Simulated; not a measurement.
**MoTe2: the cell at several levels of theory**

Cell and atoms of a free-standing 2H monolayer of MoTe2 are relaxed in turn with PBE, r2SCAN and PBEsol.

Code: an electronic-structure code. PAW datasets, plane waves, zero pressure. Calculated at 0 K for a non-magnetic cell.

2 further runs of the same task are left out: 1 for a known fault of the program, 1 that didn't finish.

### 1 The cell

The sheet's in-plane cell has a = 3.961 Å, b = 3.961 Å (γ = 120.0°), and its outermost atoms lie 3.87 Å apart along the normal. Mo has 6 Te at 2.99 Å; Te has 3 Mo at 2.99 Å.

Structure file:

```
Mo Te
1.0
     3.96065    0.00000    0.00000
    -1.98032    3.43002    0.00000
     0.00000    0.00000   18.00000
Mo Te
1 2
Direct
  0.33333 0.66667 0.50000
  0.66667 0.33333 0.60742
  0.66667 0.33333 0.39258
```
Periodic in the plane only; c spans the vacuum.

### 2 PBE: cell and atoms

input.yaml reads:

```yaml
crystal:
  lattice:
    - [3.96064994, 0.0, 0.0]
    - [-1.98032497, 3.4300234635, 0.0]
    - [0.0, 0.0, 18.0]
  atoms:
    - { symbol: Mo, position: [0.3333333333, 0.6666666667, 0.5] }
    - { symbol: Te, position: [0.6666666667, 0.3333333333, 0.6074192022] }
    - { symbol: Te, position: [0.6666666667, 0.3333333333, 0.3925807978] }
  periodic: [true, true, false]
kpoints:
  mp_grid: { grid: [6, 6, 1] }
hamiltonian:
  xc: pbe
scf:
  occupations: { method: fermi_dirac, width: 0.02 }
relax:
  f_tol: 0.005
  cell: {}
```

Standard output:

```text
Warning: crystal.periodic: the lattice vector that does not repeat stood 0.000° off the slab's normal, 18.000 Å along it as the deck builds it. The run solves the slab on a vector along the normal, 31.534 Å long, with every atom where it was (on the deck's vector they left 14.13 Å outside them, and the widest stretch free of ions among them is 1.93 Å). A fractional position that the run reports is one of the run's cell, which starts as this one, and not of the deck's: it goes into a deck with that cell's vectors. The slab on that cell runs as it stands in a deck that lists each atom with its symbol and moment, types crystal.periodic and leaves out crystal.checkpoint, crystal.saddle_side, crystal.structure_sha256, crystal.space_group, crystal.setting, crystal.reduce_to_primitive, crystal.supercell, crystal.defects and each atom's wyckoff. Where those keys changed the vectors of the plane, lay the indices of each lattice_plane and lattice_line anew on these rows. Along the normal they count this vector already. An outside_sphere can name other atoms there (type this run's as sites). In the order of the run's atom list the slab is: crystal.lattice: [[3.96064994, 0.0, 0.0], [-1.98032497, 3.4300234635, 0.0], [0.0, -0.0, 31.5341825584]]; position: [0.33333333330000003, 0.6666666667000001, 0.2854045759179701]; position: [0.6666666667, 0.3333333333, 0.3467204396166454]; position: [0.6666666667, 0.3333333333, 0.22408871221929472];
crystal.periodic: the lattice vector that does not repeat stood 0.000° off the slab's normal, 18.000 Å along it as the deck builds it. The run solves the slab on a vector along the normal, 31.534 Å long, with every atom where it was (on the deck's vector they left 14.13 Å outside them, and the widest stretch free of ions among them is 1.93 Å). A fractional position that the run reports is one of the run's cell, which starts as this one, and not of the deck's: it goes into a deck with that cell's vectors. The slab on that cell runs as it stands in a deck that lists each atom with its symbol and moment, types crystal.periodic and leaves out crystal.checkpoint, crystal.saddle_side, crystal.structure_sha256, crystal.space_group, crystal.setting, crystal.reduce_to_primitive, crystal.supercell, crystal.defects and each atom's wyckoff. Where those keys changed the vectors of the plane, lay the indices of each lattice_plane and lattice_line anew on these rows. Along the normal they count this vector already. An outside_sphere can name other atoms there (type this run's as sites). In the order of the run's atom list the slab is: crystal.lattice: [[3.96064994, 0.0, 0.0], [-1.98032497, 3.4300234635, 0.0], [0.0, -0.0, 31.5341825584]]; position: [0.33333333330000003, 0.6666666667000001, 0.2854045759179701]; position: [0.6666666667, 0.3333333333, 0.3467204396166454]; position: [0.6666666667, 0.3333333333, 0.22408871221929472];
GPUs: using 1 of 1 available (devices: 1).
Engine: dft, x86_64-unknown-linux-gnu
Pseudopotentials: kind: paw
Pseudopotential: Mo, paw, valence charge 14, recommended cutoff 420 eV (normal), Mo.paw
Pseudopotential: Te, paw, valence charge 16, recommended cutoff 420 eV (normal), Te.paw
Functional definition: PBE
  parameter kappa = 0.804
  parameter beta = 0.06672455060314922
  exchange = pbe_x(kappa = kappa, mu = beta*pi^2/3)
  correlation = pbe_c(beta = beta)
device memory: the entry about to start is reckoned to put 3.4 GiB on a device that reports 58.6 GiB free (of which the cap on the GPU budget leaves the run 18.0 GiB)
GPU: NVIDIA H100 80GB HBM3 (CUDA)
GPU FFT provider: cuFFT
GPU device: 0
GPU libraries: cuBLAS 13.8.2, cuFFT 12.4.0, cuSOLVER 12.3.4
Crystal: 3 atoms, lattice volume = 428.396 Å³
Basis set: ecut = 420 eV, 8445 PW (Γ), exchange–correlation on 54×54×432 points (8 copies of the dense FFT grid, shifted against one another)
Bands: 28, of which v1, the nominal top of the filled ones, is band 23 counted from 1 (22 counted from 0)
Symmetry: 12 space group operations
Space group: P-6m2 (ITA 187), of the structure as read, at distance tolerance 7.5e-5 Å
k-points: 7 of 36 (time reversal used)
Non-local potential: Mo, projectors of the file, l = 0: 3, l = 1: 2, l = 2: 2, l = 3: 1
Non-local potential: Te, projectors of the file, l = 0: 2, l = 1: 2, l = 2: 2, l = 3: 2
PAW form: soft (Blöchl's): semilocal exchange-correlation on the pseudo side does not see the compensation charge
PAW one-centre angular grid: Mo, 590 points (default); XC on 64 Gauss nodes
PAW one-centre angular grid: Te, 590 points (default); XC on 64 Gauss nodes
Initial density: superposition of atomic densities (neutral atoms: chi_scale 0, normalization atom), corrected by the library's trained network
Initial wavefunctions: pseudopotential atomic-orbital guess
GPU buffer pool allocated for 157464 grid points (all kernels)
GPU transforms: local potential and band sums: pruned to the plane-wave sphere, on 25×27×216
Functional: x = pbe(κ = 0.804, μ = 0.2195149727645171), c = pbe(β = 0.06672455060314922)
SCF iter   1: F=—  HF=-18915.359751 eV  |F-HF|=—  |Δ(HF+E_count)|=         —  Δρ=2.04e-3  dr2=1.84e-2  ethr=1.77e-3  ⟨swp⟩=13.6  Hψ=1294  notcnv=0
preconditioner: auto → Resta (q_TF=auto, 1.881 Å⁻¹)  ε∞=2.7  [insulator: Δε(μ)=0.642 eV  Ē_g=5.863 eV  σ=0.020 eV  W_gap=1.00  n_scr=48 (ndim 8)  ℏωp=7.6 eV  f_vac=0.749  D(μ)=0.00/eV (n_scr^D=0)  ε∞_Penn≈2.7  vacuum switching on, ρ_ref=2.5e-3 e/Å³]
SCF iter   2: F=—  HF=-18915.368441 eV  |F-HF|=—  |Δ(HF+E_count)|=   8.69e-3  Δρ=2.37e-3  dr2=7.35e-2  ethr=4.01e-5  ⟨swp⟩=4.1  Hψ=477  notcnv=0  defer=5
SCF iter   3: F=—  HF=-18915.363286 eV  |F-HF|=—  |Δ(HF+E_count)|=   5.15e-3  Δρ=8.56e-4  dr2=3.60e-3  ethr=4.01e-5  ⟨swp⟩=3.0  Hψ=293  notcnv=0  defer=5
SCF iter   4: F=—  HF=-18915.364820 eV  |F-HF|=—  |Δ(HF+E_count)|=   1.53e-3  Δρ=2.05e-4  dr2=1.81e-4  ethr=7.83e-6  ⟨swp⟩=2.1  Hψ=266  notcnv=0  defer=5
SCF iter   5: F=—  HF=-18915.364944 eV  |F-HF|=—  |Δ(HF+E_count)|=   1.24e-4  Δρ=3.27e-5  dr2=2.42e-6  ethr=3.95e-7  ⟨swp⟩=3.0  Hψ=323  notcnv=0  defer=5
SCF iter   6: F=—  HF=-18915.365108 eV  |F-HF|=—  |Δ(HF+E_count)|=   1.64e-4  Δρ=6.43e-6  dr2=3.13e-7  ethr=5.26e-9  ⟨swp⟩=3.4  Hψ=427  notcnv=0  defer=5
SCF iter   7: F=-18915.365108 eV  HF=-18915.365108 eV  |F-HF|=4.95e-8  |Δ(HF+E_count)|=   3.48e-7  Δρ=1.84e-6  dr2=1.58e-8  ethr=2.17e-10  ⟨swp⟩=6.9  Hψ=775  notcnv=0
SCF 1 converged in 7 iterations: F = -18915.365108 eV  dr2 = 1.58e-8
relax step   1: F+E_penalty+E_count = -18915.36510835 eV  Δ(F+E_penalty+E_count) = +0.000e0 eV  max|allowed force component| = 2.232e0 eV/Å  Δτ_max = 0.0000 Å  P = -9.895 N/m  Ω = 428.396 Å³  fix = [c, alpha, beta]  reactions: c -0.000 N/m  (7 SCF iters, dr2 threshold 1.00e-7 eV, accepted)
[... from here on, the SCF cycles and remarks between the steps are left out ...]
relax step   2: F+E_penalty+E_count = -18916.13763264 eV  Δ(F+E_penalty+E_count) = -7.725e-1 eV  max|allowed force component| = 5.070e-1 eV/Å  Δτ_max = 0.1925 Å  P = -7.624 N/m  Ω = 416.581 Å³  energy of the carried Pulay correction = +3.500e-4 eV  fix = [c, alpha, beta]  reactions: c -0.000 N/m  (8 SCF iters, dr2 threshold 3.00e-7 eV, accepted)
relax step   3: F+E_penalty+E_count = -18916.57774745 eV  Δ(F+E_penalty+E_count) = -4.401e-1 eV  max|allowed force component| = 5.886e-1 eV/Å  Δτ_max = 0.0292 Å  P = -2.899 N/m  Ω = 376.444 Å³  energy of the carried Pulay correction = +1.616e-3 eV  fix = [c, alpha, beta]  reactions: c -0.000 N/m  (7 SCF iters, dr2 threshold 3.00e-7 eV, accepted)
relax step   4: F+E_penalty+E_count = -18916.72305192 eV  Δ(F+E_penalty+E_count) = -1.453e-1 eV  max|allowed force component| = 1.541e-2 eV/Å  Δτ_max = 0.1086 Å  P = +1.096 N/m  Ω = 338.236 Å³  energy of the carried Pulay correction = +2.945e-3 eV  fix = [c, alpha, beta]  reactions: c +0.000 N/m  (7 SCF iters, dr2 threshold 3.00e-7 eV, accepted)
relax step   5: F+E_penalty+E_count = -18916.72965666 eV  Δ(F+E_penalty+E_count) = -6.605e-3 eV  max|allowed force component| = 3.757e-2 eV/Å  Δτ_max = 0.0112 Å  P = -0.222 N/m  Ω = 346.124 Å³  energy of the carried Pulay correction = +2.660e-3 eV  fix = [c, alpha, beta]  reactions: c -0.000 N/m  (6 SCF iters, dr2 threshold 3.00e-7 eV, accepted)
relax step   6: F+E_penalty+E_count = -18916.72994940 eV  Δ(F+E_penalty+E_count) = -2.927e-4 eV  max|allowed force component| = 3.089e-3 eV/Å  Δτ_max = 0.0012 Å  P = -0.001 N/m  Ω = 345.152 Å³  energy of the carried Pulay correction = +2.695e-3 eV  fix = [c, alpha, beta]  reactions: c -0.000 N/m  (5 SCF iters, dr2 threshold 8.82e-8 eV, accepted)
relax step   7: F+E_penalty+E_count = -18916.72774964 eV  Δ(F+E_penalty+E_count) = +2.200e-3 eV  max|allowed force component| = 3.779e-3 eV/Å  Δτ_max = 0.0000 Å  P = -0.011 N/m  Ω = 345.152 Å³  fix = [c, alpha, beta]  reactions: c -0.000 N/m  stress off target by 1.10e-2 N/m on what of the cell is left free  SCF on the basis re-selected at this cell (its energy is not comparable with the rows above)  (8 SCF iters)
basis re-selected at this cell: Δ(F+E_penalty+E_count) = +2.200e-3 eV, ΔP = -0.010 N/m vs the last step (what re-selecting the basis moved, of the pressure what is left beyond the Pulay correction that the steps carried, after the strain that the cell walked since its last selection, with what the two solves' SCF thresholds leave and, on support functions, any second-order correction that the steps lacked; it is no measure of the basis error at this ecutwfc). The dense FFT grid was sized anew with the basis: this SCF ran on 24×24×216 points, the steps before it on 27×27×216, so part of this shift can come from that change (see relax.cell in the input reference). This SCF's stress stands 1.10e-2 N/m from its target on what of the cell is left free (relax.cell.stress_2d_tol is 5.00e-2 N/m) and its largest allowed force component is 3.78e-3 eV/Å (relax.f_tol is 5.00e-3 eV/Å): within both
SCF converged after 8 iterations
Free energy (F): -18916.727750 eV
Harris-Foulkes:  -18916.727750 eV  (|F-HF|=4.37e-11)
Internal energy: -18916.727750 eV  (E = F + TS)
E sigma→0 (E₀):  -18916.727750 eV
Fermi energy:    -4.330835 eV
--- Per-component energies (eV) ---
  E_band       = -1360.384416
  E_kinetic    = 802.731505
  E_local      = -109092.879391  (includes V_loc(G=0)·N_el)
  E_nonlocal   = -476.426345
  E_hartree    = 54374.263542
  E_xc         = -431.952726
  E_vxc        = -437.155114  (∫ρ·V_xc dr)
  E_paw        = -12526.920885  (= ΣΔE_a)
  E_vpaw       = -905.181582  (= ΣTr[D̂ρ^β])
  E_aug_tail   = -0.000322  (compensation charges beyond the density's cutoff)
  E_ewald      = 48434.456871
  E_smearing   = -0.000000  (= −TS)
  E_closure    = 0.000000  (closes the sum)
  Σ components = -18916.727750   (vs F -18916.727750, Δ=0.00e0)
--- Forces (eV/Å), atoms counted from 1 ---
  atom   1  Mo     0.00000000     0.00000000     0.00000000
  atom   2  Te    -0.00000000    -0.00000000     0.00377871
  atom   3  Te     0.00000000    -0.00000000    -0.00377871
  max |Σ_I F_I| component: 4.63e-18 eV/Å
--- 2D stress c σ (N/m, compression-positive) ---
       -0.010956      -0.000000      -0.000000
        0.000000      -0.010956      -0.000000
       -0.000000      -0.000000      -0.000000
  P = ½ c Tr σ = -0.0110 N/m
--- Band table (eV; the first three rows and the last of 7) ---
  k-point 0: bands = ["-65.5613", "-41.3805", "-41.3805", "-41.3703", "-41.3703", "-41.3113", "-41.3113", "-41.3007", "-41.3007", "-41.2869", "-41.2783", "-39.7059", "-39.5768", "-39.5768", "-17.4039", "-16.4745", "-9.7846", "-6.5771", "-6.5066", "-6.5066", "-5.7417", "-5.7417", "-5.3210", "-1.8309 (-1.8309°)", "-1.8309 (-1.8309°)", "-1.5603", "-1.5603", "-0.6893"]
[... 3 lines left out ...]
  ° read free of the cell's end (the report's vacuum.weakly_bound_levels)
--- Relaxed structure (6 steps of the walk, 6 accepted, 1 SCFs on fresh bases) ---
  F+E_penalty+E_count = -18916.72774964 eV   max|allowed force component| = 3.779e-3 eV/Å   (the final SCF, on the basis selected at the relaxed cell)
  cell:  # Å, volume = 345.1523 Å³
    - [3.555079044391844, -1.0371679811631031e-33, -9.613269920102618e-81]
    - [-1.777539522195922, 3.0787887649050427, -8.470453240669575e-81]
    - [-7.65396117399207e-80, -1.2206392394062809e-79, 31.5341825584]
  atoms:
    - { symbol: Mo, position: [0.3333333333333334, 0.6666666666666667, 0.2854045759179701] }
    - { symbol: Te, position: [0.6666666666666667, 0.3333333333333333, 0.34273681857776994] }
    - { symbol: Te, position: [0.6666666666666667, 0.3333333333333333, 0.22807233325817008] }
Placement plan
  configuration  device+cpu-analysis
  routing        request  (explicit front-end backend request)
  backend        cuda
  device         0  NVIDIA H100 80GB HBM3
  GPUs           using 1 of 1 available (devices: 1)
  precision      basis.precision auto
  lane           unpolarized · complex
  threads        3 (unpinned: --pin off)
  calibration    none: no built-in memory-bandwidth figures match this CPU's name
  slots          uncapped (pool width), allotted ahead of the run's memory admissions
  max ram        36.90 GiB (override, f = 0.88, none typed); plans aim at 33.54 GiB
  max vram       18.00 GiB (override)
  phases
    scf            device
    dense_eigh     device
    forces_stress  device
  fallbacks
    density_cutoff_stress        host — no device kernel
    force_stress_xc_reevaluation host — on the device where it can take copies there, else on the host; finer_xc_grid_close says which and why
    other_force_stress_terms     host — no device kernel
  kind                      count      payload host-blocked
  setup_upload                 14     28.7 MiB       0.005s
  buffer_upload             18630     1.57 GiB       3.235s
  buffer_download            2625     74.0 MiB       0.566s
  xc_evaluation               359     84.5 MiB       0.153s
  one_centre_xc               110      6.1 MiB       0.015s
  density_spectrum_g0          57        912 B       0.029s
  norm_readback              6281      5.6 MiB       1.720s
  ritz_readback               711    514.4 KiB       0.297s
  host_view                   956     20.5 MiB       0.097s
  aug_readback                154      7.8 MiB       0.046s
  total                     29897     1.79 GiB       6.162s
Peak device memory allocated by the engine, per device (the device's total in use is higher: libraries, any emulation workspace, the driver and other processes add to it):
  device         0  1.97 GiB
```

Run time: 22 s. Hardware: 1 × GPU with 3 threads of an x86-64 CPU, shared host; peak host memory 1.3 GiB.

The steps:

```csv
step,energy change (meV/atom),largest force (eV/Å)
1,0.0,2.2322
2,-257.5,0.5070
3,-404.2,0.5886
4,-452.6,0.0154
5,-454.8,0.0376
6,-454.9,0.0031
7,-454.2,0.0038
```

The table lists every geometry solved, with passes on a fresh basis, whose energies don't compare exactly with the rows above.

|  | before | after | change |
| --- | --- | --- | --- |
| a (Å) | 3.961 | 3.555 | -10.24 % |
| area (Å²/atom) | 4.528 | 3.648 | -19.43 % |
| shortest distance (Å) | 2.995 | 2.735 | -8.66 % |
| thickness (Å) | 3.867 | 3.616 | -0.251 Å |

[end of part 1 of 3]
